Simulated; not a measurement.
# Si3C: from a guess to a relaxed structure

The task: take a trial cell of Si3C to zero force and stress.

Computed with an electronic-structure code (DFT PBE, scalar-relativistic, plane waves, PAW, unless a step's input says otherwise).

### Step 1. The structure to begin with

It takes space group P6/mmm (No. 191, hexagonal). The conventional cell has a = 2.618 Å, b = 2.618 Å, c = 9.836 Å, α = 90.00°, β = 90.00°, γ = 120.00°. Around Si (site symmetry 6mm) lie 7 Si at 2.46 to 2.62 Å and 1 C at 2.46 Å. Si (site symmetry 6/mmm) is surrounded by 8 Si at 2.46 to 2.62 Å. C (site symmetry 6/mmm) is surrounded by 2 Si at 2.46 Å and 6 C at 2.62 Å.

Coordinates:

```xyz
4
Lattice="2.6185 0.0000 0.0000 -1.3092 2.2677 0.0000 0.0000 0.0000 9.8356" Properties=species:S:1:pos:R:3 pbc="T T T"
Si    0.0000    0.0000    7.3767
Si    0.0000    0.0000    2.4589
Si    0.0000    0.0000    4.9178
C     0.0000    0.0000    0.0000
```

The start is an ordering of an alloy on its end members' structure types: elements ordered on the sites of the Si type, Si/C on Si (P6/mmm, No. 191).

### Step 2. The guess as it stands, on a coarse mesh

The input, input.yaml:

```yaml
crystal:
  lattice:
    - [2.61847683, 0.0, 0.0]
    - [-1.30923842, 2.26766746, 0.0]
    - [0.0, 0.0, 9.83560785]
  atoms:
    - { symbol: Si, position: [0.0, 0.0, 0.75] }
    - { symbol: Si, position: [0.0, 0.0, 0.25] }
    - { symbol: Si, position: [0.0, 0.0, 0.5] }
    - { symbol: C, position: [0.0, 0.0, 0.0] }
basis:
  ecutwfc: 420
kpoints:
  mp_grid: { grid: [6, 6, 2] }
hamiltonian:
  xc: pbe
scf:
  occupations: { method: gaussian, width: 0.1 }
  lower_state_search: "off"
output:
  forces: true
  stress: true
  eigenvalues: true
```

Run with:

```bash
$ dft run input.yaml --threads 1 --pin off --max-ram 2560MiB --backend cpu --events-out ev --progress --plain --runs-dir out
```

Standard output, cut to the lines that bear on the results:

```text
Warning: RAYON_NUM_THREADS=1 ignored (pool sized by the plan → 1); use --threads N
[...]
Pseudopotentials: kind: paw
Pseudopotential: Si, paw, valence charge 4, recommended cutoff 420 eV (normal), Si.paw
Pseudopotential: C, paw, valence charge 4, recommended cutoff 420 eV (normal), C.paw
Functional definition: PBE
[...]
Crystal: 4 atoms, lattice volume = 58.402 Å³
Basis set: ecut = 420 eV, 1167 PW (Γ), exchange–correlation on 36×36×144 points (8 copies of the dense FFT grid, shifted against one another)
Bands: 12, of which v1, the nominal top of the filled ones, is band 8 counted from 1 (7 counted from 0)
Symmetry: 24 space group operations
Space group: P6/mmm (ITA 191), of the structure as read, at distance tolerance 3.9e-5 Å
[...]
E sigma→0 (E₀):  -2152.565275 eV
Entropy (-TS):   -0.005469 eV (-1.367 meV/atom)
Fermi energy:    8.383147 eV
[...]
--- Forces (eV/Å), atoms counted from 1 ---
  atom   1  Si    -0.00000000     0.00000000     1.97529694
  atom   2  Si     0.00000000    -0.00000000    -1.97529694
  atom   3  Si     0.00000000     0.00000000     0.00000000
  atom   4  C     -0.00000000    -0.00000000     0.00000000
[...]
--- Stress (GPa, compression-positive) ---
      -11.946467      -0.000000       0.000000
       -0.000000     -11.946467      -0.000000
        0.000000      -0.000000      -4.829133
  P = ⅓ Tr σ = -9.5740 GPa (-95.740 kbar)
--- Band table (eV; the first three rows and the last of 14) ---
  k-point 0: bands = ["-5.6412", "-4.0581", "-3.7042", "-0.9460", "1.8848", "7.1795", "7.5908", "12.5946", "12.5946", "14.7879", "17.2392", "18.9253", "18.9253", "20.1419", "20.1419", "20.7556"]
[...]
```

It took 2.8 s on 1 thread of Intel Xeon at 2.50GHz (Skylake/Cascade Lake), shared host; peak memory 0.31 GiB.

Read-out: pressure -9.6 GPa, largest force 1.98 eV/Å, gap on this mesh none (metal). A cheap, loose relaxation comes first.

### Step 3. Spin check on a coarse mesh

Changes to input.yaml since step 2:

```diff
@@ -9,3 +9,3 @@
     - { symbol: Si, position: [0.0, 0.0, 0.5] }
-    - { symbol: C, position: [0.0, 0.0, 0.0] }
+    - { symbol: C, position: [0.0, 0.0, 0.0], spin: 1.0 }
 basis:
@@ -23 +23,4 @@
   eigenvalues: true
+  populations: true
+magnetization:
+  spin_polarized: true
```

Run with:

```bash
$ dft run input.yaml --threads 1 --pin off --max-ram 2560MiB --backend cpu --events-out ev --progress --plain --runs-dir out
```

Standard output, cut to the lines that bear on the results:

```text
[...]
SCF converged after 20 iterations
Magnetization: -0.0000 μB (8.0000 up, 8.0000 down)
Absolute magnetization: 0.0000 μB (∫|ρ↑−ρ↓|, with the PAW one-centre terms)
Spin contamination: 0.0000 ħ² per cell (⟨S²⟩ above its minimum at these occupations)
[...]
  k-point 0 ↑: bands = ["-5.6412", "-4.0581", "-3.7042", "-0.9460", "1.8848", "7.1795", "7.5908", "12.5946", "12.5946", "14.7879", "17.2392", "18.9253", "18.9253", "20.1420", "20.1420", "20.7556", "20.7556"]
[...]
--- Löwdin populations: 4 sites ---
  site symbol       q [e]    m [muB]
     0     Si      3.7729    -0.0000
     1     Si      3.7729    -0.0000
     2     Si      3.9500     0.0000
     3      C      4.2596     0.0000
  spilling = 0.015294 (of n_electrons = 16.000000)
```

Run time: 8.1 s. Hardware: 1 thread of Intel Xeon at 2.50GHz (Skylake/Cascade Lake), shared host; peak memory 0.33 GiB.

Per atom:

| atom | Löwdin electrons |
| --- | --- |
| Si1 | 3.77 |
| Si2 | 3.77 |
| Si3 | 3.95 |
| C4 | 4.26 |

The Löwdin counts miss 0.24 of the 16 electrons, which the atomic orbitals do not span, so they are no charges.

The same cell is solved with trial moments on C. The largest site moment that stays is 0.00 μB and the cell's total 0.00 μB. The workflow keeps spin only above 0.25 μB on a site, so the next run goes without spin.

(Continued in part 2 of 3.)
